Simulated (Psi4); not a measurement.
# CdH2O2 (Cd(OH)2): SVWN5/def2-SVP (core potential)

What is the vertical ionisation energy of CdH2O2 (Cd(OH)2) at SVWN5/def2-SVP (core potential)? 

Program for the calculation: Psi4 1.11.

2 further runs of the same task are left out: 2 set aside as unsound or not needed.

### 1 The molecule

The species is CdH2O2 (5 atoms), meant as a singlet with charge 0. SMILES: `[OH][Cd][OH]`. The shape comes from GFN1-xTB, which is rough for such elements, and wasn't checked as a minimum.

Bond lengths: Cd1–O2 1.912 Å, Cd1–O4 1.913 Å, O2–H3 0.960 Å, O4–H5 0.960 Å. Angles: O2–Cd1–O4 178.8°, Cd1–O2–H3 109.7°, Cd1–O4–H5 110.0°.

### 2 Energy and forces at SVWN5/def2-SVP (core potential)

Input file job.in:

```
memory 1.6 GB

molecule mol {
  0 1
  Cd     0.02651286    -0.01683746     0.00765339
  O      0.02277120     0.04913288     3.62113099
  H     -0.72629734     1.59521231     4.20392253
  O     -0.04166846    -0.05098481    -3.60608877
  H      0.71868174    -1.57650402    -4.22661814
  units bohr
  symmetry c1
}

set {
  basis def2-SVP
  puream true
  e_convergence 1e-09
  d_convergence 1e-08
  scf_type pk
  dft_radial_points 99
  dft_spherical_points 590
}

energy_value, wavefunction = gradient("scf", dft_functional={"name": "SVWN5", "x_functionals": {"LDA_X": {}}, "c_functionals": {"LDA_C_VWN": {}}}, return_wfn=True)
print_variables()
```

The run is started by

```bash
psi4 job.in job.out -n 1
```

job.out:

```text
[...]
    !!!  WARNING: ECP capability is in beta. Please check occupations closely.  !!!
[...]
  Running in c1 symmetry.
[...]
  Nuclear repulsion =  117.082884877692692
[...]
  Multiplicity = 1
[...]
  Nalpha       = 19
  Nbeta        = 19
[...]
    Number of basis functions: 69
[...]
   @RKS iter   1:  -317.38875168735763   -4.80498e-01   1.61415e-02 ADIIS/DIIS
[...]
   @RKS iter  12:  -317.88971493385651   -2.67164e-12   7.63650e-09 DIIS
[...]
    Orbital Energies [Eh]
    ---------------------
    Doubly Occupied:
       1A    -18.587013     2A    -18.586721     3A     -4.001083
       4A     -2.547100     5A     -2.545914     6A     -2.543880
       7A     -0.856584     8A     -0.840757     9A     -0.520510
      10A     -0.482998    11A     -0.480361    12A     -0.472414
      13A     -0.472333    14A     -0.396777    15A     -0.357840
      16A     -0.277423    17A     -0.270213    18A     -0.250652
      19A     -0.221022
[...]
  @RKS Final Energy:  -317.88971493385651
   => Energetics <=
    Nuclear Repulsion Energy =            117.0828848776926918
    One-Electron Energy =                -738.6627007121766155
    Two-Electron Energy =                 335.6487644247375783
    DFT Exchange-Correlation Energy =     -31.9586635241101469
    Empirical Dispersion Energy =           0.0000000000000000
    VV10 Nonlocal Energy =                  0.0000000000000000
    Total Energy =                       -317.8897149338565100
[...]
 Multipole Moments:
 ------------------------------------------------------------------------------------
     Multipole            Electronic (a.u.)      Nuclear  (a.u.)        Total (a.u.)
 ------------------------------------------------------------------------------------
 L = 1.  Multiply by 2.5417464519 to convert [e a0] to [Debye]
 Dipole X            :          0.3461307           -0.3247681            0.0213626
 Dipole Y            :         -0.1667328            0.1626325           -0.0041003
 Dipole Z            :          0.0146066           -0.0291919           -0.0145854
 Magnitude           :                                                    0.0261898
[...]
  -Total Gradient:
     Atom            X                  Y                   Z
    ------   -----------------  -----------------  -----------------
       1        0.000684397488    -0.000374479409     0.000211344224
       2       -0.006984612556     0.013786969518    -0.002795953304
       3        0.006823788124    -0.014251878909    -0.006554007200
       4        0.006507126800    -0.013174321234     0.002151771630
       5       -0.007027913411     0.014017647024     0.006988780465
[...]
```

It took 11 s on 1 thread of Intel Xeon Platinum 8259CL at 2.50GHz (Skylake/Cascade Lake), shared host; peak memory 0.38 GiB.

### 3 The doublet cation at the same level

Input file cdh2o2.xyz:

```xyz
5
CdH2O2
Cd     0.014030    -0.008910     0.004050
O      0.012050     0.026000     1.916220
H     -0.384340     0.844150     2.224620
O     -0.022050    -0.026980    -1.908260
H      0.380310    -0.834250    -2.236630
```

Input file run.py:

```python
import psi4

psi4.set_memory('1600 MB')
psi4.set_num_threads(1)
psi4.set_output_file('run.log', False)

with open('cdh2o2.xyz') as f:
    atoms = ''.join(f.readlines()[2:])
molecule = psi4.geometry('1 2\n' + atoms + 'symmetry c1\nno_reorient\nno_com')

psi4.set_options({
    'basis': 'def2-SVP',
    'reference': 'uks',
    'puream': True,
    'e_convergence': 1e-09,
    'd_convergence': 1e-08,
    'scf_type': 'pk',
    'dft_radial_points': 99,
    'dft_spherical_points': 590,
    'maxiter': 200,
})

energy_value, wavefunction = psi4.gradient("scf", dft_functional={"name": "SVWN5", "x_functionals": {"LDA_X": {}}, "c_functionals": {"LDA_C_VWN": {}}}, molecule=molecule, return_wfn=True)
psi4.oeprop(wavefunction, "QUADRUPOLE", "MULLIKEN_CHARGES", "MAYER_INDICES")
print('gradient / Eh bohr^-1')
print(energy_value.np.round(6))
print(f'energy = {wavefunction.energy():.10f} Eh')
for k, v in sorted(psi4.core.scalar_variables().items()):
    print(f'{k:45s} {v:18.10f}')
```

The run is started by

```bash
python run.py
```

run.log, cut to the lines that bear on the results:

```text
[...]
  Running in c1 symmetry.
[...]
  Nuclear repulsion =  117.082884707559430
[...]
  Multiplicity = 2
[...]
  Nalpha       = 19
  Nbeta        = 18
[...]
    Number of basis functions: 69
[...]
   @UKS iter   1:  -316.92078010871847   -9.64916e-02   1.63304e-02 ADIIS/DIIS
[...]
   @UKS iter  17:  -317.53126557920848   -2.27374e-12   4.21636e-09 DIIS
[...]
   @S^2 Observed:                7.537220787E-01
[...]
  @UKS Final Energy:  -317.53126557920848
   => Energetics <=
    Nuclear Repulsion Energy =            117.0828847075594297
    One-Electron Energy =                -728.0454474661930817
    Two-Electron Energy =                 325.0318366200017408
    DFT Exchange-Correlation Energy =     -31.6005394405765543
    Empirical Dispersion Energy =           0.0000000000000000
    VV10 Nonlocal Energy =                  0.0000000000000000
    Total Energy =                       -317.5312655792084797
[...]
  -Total Gradient:
     Atom            X                  Y                   Z
    ------   -----------------  -----------------  -----------------
       1        0.000536397818    -0.000155117686     0.000241504363
       2       -0.011011665078     0.021689770038     0.000115625645
       3        0.012226838129    -0.025124154070    -0.017214786818
       4        0.010336711842    -0.021253097592    -0.000925289104
       5       -0.012085174899     0.024846269618     0.017784664440
[...]
 Multipole Moments:
 ------------------------------------------------------------------------------------
     Multipole            Electronic (a.u.)      Nuclear  (a.u.)        Total (a.u.)
 ------------------------------------------------------------------------------------
 L = 1.  Multiply by 2.5417464519 to convert [e a0] to [Debye]
 Dipole X            :         -0.3410948            0.3714635            0.0303687
 Dipole Y            :          0.3229028           -0.3328564           -0.0099536
 Dipole Z            :         -0.2578354            0.2507100           -0.0071254
 Magnitude           :                                                    0.0327430
 L = 2.  Multiply by 1.3450342976 to convert [e a0^2] to [Debye ang]
 Quadrupole XX       :        -21.3303825            1.0761082          -20.2542743
 Quadrupole XY       :          1.2624319           -2.2745851           -1.0121532
[...]
  Mulliken Charges: (a.u.)
   Center  Symbol    Alpha    Beta     Spin     Total
[...]
```

The script printed:

```text
gradient / Eh bohr^-1
[[ 0.000536 -0.000155  0.000242]
 [-0.011012  0.02169   0.000116]
 [ 0.012227 -0.025124 -0.017215]
 [ 0.010337 -0.021253 -0.000925]
 [-0.012085  0.024846  0.017785]]
energy = -317.5312655792 Eh
CURRENT ENERGY                                   -317.5312655792
CURRENT REFERENCE ENERGY                         -317.5312655792
DD SOLVATION ENERGY                                 0.0000000000
DFT FUNCTIONAL TOTAL ENERGY                      -317.5312655792
DFT TOTAL ENERGY                                 -317.5312655792
DFT VV10 ENERGY                                     0.0000000000
DFT XC ENERGY                                     -31.6005394406
GRID ELECTRONS ALPHA                               19.0000000114
GRID ELECTRONS BETA                                18.0000000765
GRID ELECTRONS TOTAL                               37.0000000879
NUCLEAR REPULSION ENERGY                          117.0828847076
ONE-ELECTRON ENERGY                              -728.0454474662
PCM POLARIZATION ENERGY                             0.0000000000
PE ENERGY                                           0.0000000000
SCF ITERATION ENERGY                             -317.5312655792
SCF ITERATIONS                                     17.0000000000
SCF TOTAL ENERGY                                 -317.5312655792
TWO-ELECTRON ENERGY                               325.0318366200
XC GRID RADIAL POINTS                              99.0000000000
XC GRID SPHERICAL POINTS                          590.0000000000
XC GRID TOTAL POINTS                           279779.0000000000
```

Run time: 16 s. Hardware: 1 thread of Intel Xeon Platinum 8259CL at 2.50GHz (Skylake/Cascade Lake), shared host; peak memory 0.38 GiB.

### 4 Results

At SVWN5/def2-SVP (core potential):

```
                                          quantity          value
                      singlet CdH2O2: total energy  -317.88971 Eh
                     singlet CdH2O2: dipole moment         0.07 D
                       singlet CdH2O2: HOMO energy       -6.01 eV
                       singlet CdH2O2: LUMO energy       -2.00 eV
                     singlet CdH2O2: HOMO–LUMO gap        4.01 eV
          singlet CdH2O2: largest force on an atom     0.883 eV/Å
                      doublet cation: total energy  -317.53127 Eh
doublet cation: HOMO energy (highest over α and β)      -14.25 eV
 doublet cation: LUMO energy (lowest over α and β)      -13.55 eV
                              doublet cation: ⟨S²⟩          0.754
          doublet cation: largest force on an atom     1.690 eV/Å
vertical ionisation energy (to the doublet cation)       9.754 eV
```

What this shows: The vertical ionisation energy comes to 9.75 eV (941 kJ/mol). The largest force (singlet CdH2O2) is 0.88 eV/Å: the shape isn't a stationary point for this species at this level. The negative HOMO energy of the first species, 6.01 eV, lies 3.74 eV below that difference. Mulliken charges (doublet cation) run from -0.17 on O2 to +0.80 on Cd1.
